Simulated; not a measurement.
This script drives the DFT code, driven from Python.

Input file `ch7aln2.xyz`:
```text
11

C    -0.71080    1.34620   -0.02910
N    -0.82750    0.28630    0.91340
Al    0.72540   -0.79610    0.78200
N     1.29990   -1.61130   -0.86640
H    -0.67880    1.00310   -1.10110
H    -1.68400    2.01640    0.03910
H     0.13310    2.05210    0.19090
H    -1.59150   -0.30270    0.63870
H     1.68480   -0.99150    2.12390
H     0.41090   -2.20470   -1.12570
H     1.30390   -0.85490   -1.54520
```

`ch7aln2.py`:
```python
"""Removing and adding an electron on CH7AlN2 at fixed geometry."""

from dataclasses import dataclass

import dft as az


@dataclass(frozen=True)
class RunConfig:
    basis: str = "def2-SVPD"
    functional: str = "pbe0"


cfg = RunConfig()


def total_energy(molecule, charge=0, unpaired=0):
    calc = (
        molecule.calculation()
        .basis(gaussian=cfg.basis)
        .functional(cfg.functional)
        .accuracy("high")
    )
    if charge:
        calc = calc.charge(charge)
    if unpaired:
        calc = calc.spin("collinear", total=unpaired)
    report = calc.run(threads=1, pin="off").report
    if report["published_state_doubts"]:
        print("  doubts:", report["published_state_doubts"])
    return report["free_energy_ev"]

system = az.Crystal.molecule_from_extxyz("ch7aln2.xyz")

# delta-SCF style differences, no relaxation
parent = total_energy(system, 0, 0)
cation = total_energy(system, 1, 1)
print(f"E(N)   = {parent:.5f} eV")
print(f"E(N-1) = {cation:.5f} eV  (1 unpaired)")
print(f"vertical ionisation energy {cation - parent:.3f} eV")
anion = total_energy(system, -1, 1)
print(f"E(N+1) = {anion:.5f} eV  (1 unpaired)")
print(f"vertical electron affinity {parent - anion:.3f} eV" + ("" if anion < parent else " (unbound in this basis)"))
print(f"fundamental gap IP - EA = {cation + anion - 2 * parent:.3f} eV")
```

It is started by `python ch7aln2.py`. Estimate its wall time and peak memory on 1 thread of Arm Neoverse V1, on a shared host.

It took about 110 s, with a peak of 0.83 GiB, for 3 runs of the engine.

Output of `python ch7aln2.py`:
```text
E(N)   = -10715.43908 eV
E(N-1) = -10706.80661 eV  (1 unpaired)
vertical ionisation energy 8.632 eV
E(N+1) = -10715.16755 eV  (1 unpaired)
vertical electron affinity -0.272 eV (unbound in this basis)
fundamental gap IP - EA = 8.904 eV
```

At this unrelaxed geometry removing an electron costs 8.63 eV and an added one is unbound in this basis (by 0.27 eV).

What to keep in mind:
- These settings explore the input space; basis and method may be short of convergence.
- The geometry is a force-field or estimated start, not a minimum of this method, and the basis set is short of its limit. All parts are taken at fixed geometry, without zero-point energy. At an unrelaxed start these energies can be a whole eV from those at the minimum, and a small affinity can change sign.
- A negative electron affinity means that the anion is unbound here; its size hangs on the basis and tends to about zero as the basis grows, and so does its part in any gap built on it.

(Lines on the test bed's own set-up are left out of the output.)
